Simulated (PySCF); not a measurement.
# C8H4BF3MnO3−: NMR shifts at several levels of theory, part 2 of 2

PySCF 2.14.0. Atoms count from 0.

### Step 6. NMR shieldings: KT2/pcSseg-1

The job: settings as JSON, then the geometry in Å.

```
{"job": {"kind": "nmr", "xc": "KT2", "basis": "pcSseg-1", "pop": false}, "charge": -1, "multiplicity": 1}
F     -1.689624    -2.817743     1.676519
B     -1.467990    -1.450819     1.437068
F     -2.656589    -0.851148     0.990331
F     -1.016932    -0.830326     2.611755
C     -0.325727    -1.316295     0.271595
C      1.086118    -1.310952     0.446944
C      1.728608    -1.251726    -0.832500
C      0.705698    -1.206953    -1.815239
C     -0.550718    -1.238912    -1.136459
C     -0.639110     1.410711     0.388270
O     -1.390565     2.042205     0.980850
C      1.920509     1.398932     0.085144
O      2.838709     1.953474     0.516293
C      0.363159     1.502401    -1.986224
O      0.234632     2.126814    -2.951577
Mn     0.558731     0.483466    -0.562210
H      1.587205    -1.344621     1.413449
H      2.801336    -1.242491    -1.024288
H      0.858960    -1.151357    -2.893252
H     -1.534509    -1.209321    -1.602118
```

Method: GIAO KT2/pcSseg-1 NMR shielding, non-relativistic, gas phase.

What it wrote:

```text
coarse grid: 95400 points
cycle   1  E = -2017.9929954889  dE =  1.044e+01  |g| = 6.224e+00  |ddm| = 6.091e+00
cycle   2  E = -1863.0147050664  dE =  1.550e+02  |g| = 2.999e+01  |ddm| = 1.393e+02
cycle   3  E = -1977.6932843887  dE = -1.147e+02  |g| = 1.806e+01  |ddm| = 1.042e+02
cycle   4  E = -1978.2428698990  dE = -5.496e-01  |g| = 1.482e+01  |ddm| = 2.435e+01
cycle   5  E = -1982.7277133624  dE = -4.485e+00  |g| = 1.327e+01  |ddm| = 1.184e+01
cycle   6  E = -2011.4530831031  dE = -2.873e+01  |g| = 1.055e+01  |ddm| = 9.755e+00
cycle   7  E = -2004.0460452484  dE =  7.407e+00  |g| = 1.087e+01  |ddm| = 4.972e+00
cycle   8  E = -2010.3009167989  dE = -6.255e+00  |g| = 9.658e+00  |ddm| = 4.030e+00
cycle   9  E = -2009.5120808560  dE =  7.888e-01  |g| = 9.703e+00  |ddm| = 3.024e+00
cycle  10  E = -1891.5950218278  dE =  1.179e+02  |g| = 1.640e+01  |ddm| = 6.546e+01
cycle  11  E = -2005.0328396143  dE = -1.134e+02  |g| = 8.473e+00  |ddm| = 6.528e+01
cycle  12  E = -2017.0494462008  dE = -1.202e+01  |g| = 7.740e+00  |ddm| = 8.246e+00
cycle  13  E = -2012.0548779837  dE =  4.995e+00  |g| = 6.931e+00  |ddm| = 1.211e+01
cycle  14  E = -2007.8056227385  dE =  4.249e+00  |g| = 8.296e+00  |ddm| = 1.379e+01
cycle  15  E = -2026.9137955645  dE = -1.911e+01  |g| = 1.884e+00  |ddm| = 5.421e+00
cycle  16  E = -2025.7648832323  dE =  1.149e+00  |g| = 3.424e+00  |ddm| = 3.024e+00
cycle  17  E = -2027.1528608958  dE = -1.388e+00  |g| = 1.831e+00  |ddm| = 2.158e+00
cycle  18  E = -2027.5586630520  dE = -4.058e-01  |g| = 4.264e-01  |ddm| = 1.092e+00
cycle  19  E = -2027.5720989839  dE = -1.344e-02  |g| = 3.252e-01  |ddm| = 4.532e-01
cycle  20  E = -2027.5870597781  dE = -1.496e-02  |g| = 1.701e-01  |ddm| = 1.934e-01
cycle  21  E = -2027.5882350598  dE = -1.175e-03  |g| = 1.402e-01  |ddm| = 6.459e-02
cycle  22  E = -2027.5905128172  dE = -2.278e-03  |g| = 4.345e-02  |ddm| = 8.489e-02
cycle  23  E = -2027.5906919340  dE = -1.791e-04  |g| = 3.227e-02  |ddm| = 4.009e-02
cycle  24  E = -2027.5908535787  dE = -1.616e-04  |g| = 7.436e-03  |ddm| = 2.257e-02
cycle  25  E = -2027.5908567821  dE = -3.203e-06  |g| = 5.707e-03  |ddm| = 7.523e-03
cycle  26  E = -2027.5908624689  dE = -5.687e-06  |g| = 1.898e-03  |ddm| = 4.333e-03
final grid: 204056 points
cycle  27  E = -2027.5909164428  dE =  1.181e-05  |g| = 1.010e-02  |ddm| = 7.644e-03
cycle  28  E = -2027.5897485929  dE =  1.168e-03  |g| = 9.991e-02  |ddm| = 3.882e-02
cycle  29  E = -2027.5909146378  dE = -1.166e-03  |g| = 9.188e-03  |ddm| = 3.688e-02
cycle  30  E = -2027.5909290587  dE = -1.442e-05  |g| = 7.440e-04  |ddm| = 5.299e-03
cycle  31  E = -2027.5909291538  dE = -9.509e-08  |g| = 8.610e-05  |ddm| = 5.675e-04
cycle  32  E = -2027.5909291548  dE = -1.022e-09  |g| = 5.624e-05  |ddm| = 1.189e-04
cycle  33  E = -2027.5909291554  dE = -5.934e-10  |g| = 1.607e-05  |ddm| = 4.876e-05
converged SCF energy = -2027.5909291554

GIAO shielding tensors (ppm)
atom      isotropic    diamagn.    paramagn.     s11        s22        s33       span
  0 F      312.676     467.069    -154.393    256.207    318.926    362.895    106.687
  1 B      101.095     188.980     -87.885     96.237    102.682    104.365      8.128
  2 F      325.713     474.931    -149.217    282.526    317.164    377.450     94.924
  3 F      323.680     475.353    -151.673    280.697    315.914    374.428     93.732
  4 C       67.862     254.973    -187.111      3.721     37.992    161.874    158.153
  5 C      102.212     247.660    -145.448     55.731     93.449    157.458    101.726
  6 C      106.905     254.518    -147.613     59.779    102.439    158.498     98.719
  7 C      100.933     254.923    -153.990     49.333     97.017    156.449    107.116
  8 C      104.469     247.430    -142.962     59.357     95.442    158.607     99.251
  9 C      -29.485     257.290    -286.775   -179.209   -172.516    263.269    442.477
 10 O      -73.559     405.787    -479.346   -313.561   -276.261    369.144    682.705
 11 C      -34.242     255.745    -289.987   -183.145   -179.045    259.466    442.611
 12 O      -65.847     405.618    -471.465   -313.524   -254.356    370.340    683.864
 13 C      -34.163     255.502    -289.665   -183.859   -178.913    260.283    444.142
 14 O      -65.603     405.442    -471.044   -311.183   -256.700    371.075    682.259
 15 Mn   -1157.601    1940.538   -3098.140  -1308.735  -1259.789   -904.280    404.455
 16 H       27.104      33.313      -6.209     23.093     24.448     33.771     10.678
 17 H       27.339      32.565      -5.226     22.525     24.344     35.147     12.622
 18 H       27.103      32.774      -5.670     22.409     24.503     34.399     11.990
 19 H       27.142      33.094      -5.953     23.025     24.444     33.956     10.931
```

Wall time 1.7 min (8 threads of Intel Xeon Platinum 8375C at 2.90GHz (Ice Lake), shared host).

In short: δ C11 217.5, C13 217.4, C9 212.7, C4 115.4, H18 4.08, H16 4.07 ppm.

### Step 7. NMR shieldings: HF/pcSseg-1

The job, as its differences from that of step 6:

```diff
@@ -1,2 +1,2 @@
-{"job": {"kind": "nmr", "xc": "KT2", "basis": "pcSseg-1", "pop": false}, "charge": -1, "multiplicity": 1}
+{"job": {"kind": "nmr", "xc": "HF", "basis": "pcSseg-1", "pop": false}, "charge": -1, "multiplicity": 1}
 F     -1.689624    -2.817743     1.676519
```

Level: GIAO HF/pcSseg-1 NMR shielding, non-relativistic, gas phase.

What it wrote:

```text
final grid: 204056 points
cycle   1  E = -1995.5304681077  dE =  8.090e+00  |g| = 5.851e+00  |ddm| = 6.058e+00
cycle   2  E = -1955.2476127236  dE =  4.028e+01  |g| = 1.804e+01  |ddm| = 2.790e+01
cycle   3  E = -1991.5826419319  dE = -3.634e+01  |g| = 9.333e+00  |ddm| = 2.353e+01
cycle   4  E = -1998.8916889831  dE = -7.309e+00  |g| = 5.225e+00  |ddm| = 3.273e+00
cycle   5  E = -2001.7713273904  dE = -2.880e+00  |g| = 2.428e+00  |ddm| = 2.013e+00
cycle   6  E = -2002.4080670247  dE = -6.367e-01  |g| = 6.082e-01  |ddm| = 7.975e-01
cycle   7  E = -2002.4648419416  dE = -5.677e-02  |g| = 2.322e-01  |ddm| = 3.258e-01
cycle   8  E = -2002.4738766888  dE = -9.035e-03  |g| = 8.535e-02  |ddm| = 1.432e-01
cycle   9  E = -2002.4762348132  dE = -2.358e-03  |g| = 4.401e-02  |ddm| = 8.667e-02
cycle  10  E = -2002.4769735503  dE = -7.387e-04  |g| = 1.791e-02  |ddm| = 7.163e-02
cycle  11  E = -2002.4770647314  dE = -9.118e-05  |g| = 6.058e-03  |ddm| = 2.761e-02
cycle  12  E = -2002.4770789901  dE = -1.426e-05  |g| = 2.948e-03  |ddm| = 1.042e-02
cycle  13  E = -2002.4770844775  dE = -5.487e-06  |g| = 1.540e-03  |ddm| = 4.109e-03
cycle  14  E = -2002.4770873788  dE = -2.901e-06  |g| = 8.987e-04  |ddm| = 3.717e-03
cycle  15  E = -2002.4770886797  dE = -1.301e-06  |g| = 4.667e-04  |ddm| = 2.933e-03
cycle  16  E = -2002.4770890408  dE = -3.611e-07  |g| = 4.091e-04  |ddm| = 1.401e-03
cycle  17  E = -2002.4770892492  dE = -2.084e-07  |g| = 2.354e-04  |ddm| = 1.225e-03
cycle  18  E = -2002.4770893540  dE = -1.048e-07  |g| = 1.415e-04  |ddm| = 8.952e-04
cycle  19  E = -2002.4770893836  dE = -2.964e-08  |g| = 8.762e-05  |ddm| = 5.078e-04
cycle  20  E = -2002.4770893920  dE = -8.383e-09  |g| = 2.621e-05  |ddm| = 3.193e-04
cycle  21  E = -2002.4770893926  dE = -6.166e-10  |g| = 1.614e-05  |ddm| = 6.194e-05
converged SCF energy = -2002.4770893926

GIAO shielding tensors (ppm)
atom      isotropic    diamagn.    paramagn.     s11        s22        s33       span
  0 F      357.998     467.610    -109.612    310.670    361.541    401.781     91.111
  1 B      115.214     182.877     -67.663    113.043    114.773    117.827      4.784
  2 F      371.099     473.854    -102.755    330.696    371.995    410.607     79.912
  3 F      369.696     474.154    -104.458    329.873    369.519    409.696     79.824
  4 C       72.878     253.053    -180.175     17.781     25.833    175.019    157.239
  5 C      121.957     247.670    -125.713     50.697    131.784    183.390    132.692
  6 C      124.131     256.015    -131.884     56.209    136.016    180.169    123.959
  7 C      110.553     256.247    -145.695     38.368    122.782    170.508    132.140
  8 C      127.566     247.401    -119.835     56.319    137.635    188.743    132.424
  9 C     -128.229     257.295    -385.524   -330.362   -324.313    269.987    600.349
 10 O     -156.383     402.245    -558.628   -506.903   -471.273    509.026   1015.929
 11 C     -138.899     257.167    -396.066   -352.926   -343.984    280.213    633.139
 12 O     -140.144     402.418    -542.562   -518.974   -450.947    549.489   1068.463
 13 C     -139.683     257.261    -396.945   -356.385   -346.288    283.623    640.008
 14 O     -138.772     402.312    -541.084   -517.455   -457.931    559.071   1076.525
 15 Mn   -6947.404    1933.509   -8880.913  -8085.541  -7802.290  -4954.381   3131.159
 16 H       28.433      32.409      -3.976     21.880     29.127     34.292     12.412
 17 H       28.932      32.523      -3.591     23.507     27.695     35.594     12.087
 18 H       28.293      32.680      -4.387     23.698     27.227     33.953     10.254
 19 H       28.593      32.145      -3.552     21.606     29.403     34.771     13.164
```

Wall time 90 s (8 threads of Intel Xeon Platinum 8375C at 2.90GHz (Ice Lake), shared host).

This run: δ C13 330.5, C11 329.7, C9 319.1, C4 118.0, H18 3.39, H16 3.25 ppm.

### Step 8. Comparing the runs: NMR shifts

Shifts (ppm) of some atoms, chosen among heavy atoms and hydrogens apart, with basis size and wall time:

| run | C11 | C13 | C9 | H19 | H17 | O10 | O12 | functions | time |
| --- | --- | --- | --- | --- | --- | --- | --- | --- | --- |
| PBE0/pcSseg-1 | 252.2 | 252.1 | 246.0 | 3.95 | 3.73 | 433.8 | 425.5 | 320 | 2.7 min |
| PBE/pcSseg-1 | 230.1 | 229.9 | 225.6 | 4.11 | 3.90 | 416.7 | 407.8 | 320 | 2.1 min |
| wB97X-D/pcSseg-1 | 254.8 | 254.8 | 248.1 | 3.93 | 3.71 | 434.3 | 425.7 | 320 | 2.8 min |
| KT2/pcSseg-1 | 217.5 | 217.4 | 212.7 | 4.04 | 3.84 | 404.2 | 396.5 | 320 | 1.7 min |
| HF/pcSseg-1 | 329.7 | 330.5 | 319.1 | 3.09 | 2.75 | 489.7 | 473.5 | 320 | 90 s |

### Step 9. What came out

What follows sums up all 2 parts.

| quantity | value |
| --- | --- |
| point group | C1 |
| rotational constants (main isotopes) | 0.77, 0.39, 0.37 GHz |
| ¹³C shifts against TMS (PBE0/pcSseg-1) | 252.2, 252.1, 246.0, 123.8, 87.8, 85.0, 82.1, 80.5 ppm |
| ¹H shifts against TMS (PBE0/pcSseg-1) | 4.04, 4.02, 3.95, 3.73 ppm |
| ¹⁹F shifts against CFCl3 (PBE0/pcSseg-1) | -150.9, -161.6, -163.4 ppm |
| ¹¹B shifts against BF3·OEt2 (PBE0/pcSseg-1) | -1.2 ppm |
| ¹⁷O shifts against H2O (PBE0/pcSseg-1) | 433.8, 425.5, 424.9 ppm |
| shieldings of Mn (PBE0/pcSseg-1) | Mn15 -2009.2 ppm |
| range of the shift of C13 | 217.4 to 330.5 ppm |

Single values in the summary come from the first sound run of each kind (PBE0/pcSseg-1), which need not be the best level. Relaxing lowered the energy by 0.276 eV in 10 steps; the close pair that moved most is C7–Mn15, from 2.153 to 2.109 Å. No frequency check was run at this level, so the end point may be a saddle. Shifts at one fixed geometry are not the observed spectrum, which averages over the motion. Among the atoms with a shift in every run: Across the 5 runs the shift of C13 moves most, between 217.4 (KT2/pcSseg-1) and 330.5 ppm (HF/pcSseg-1).
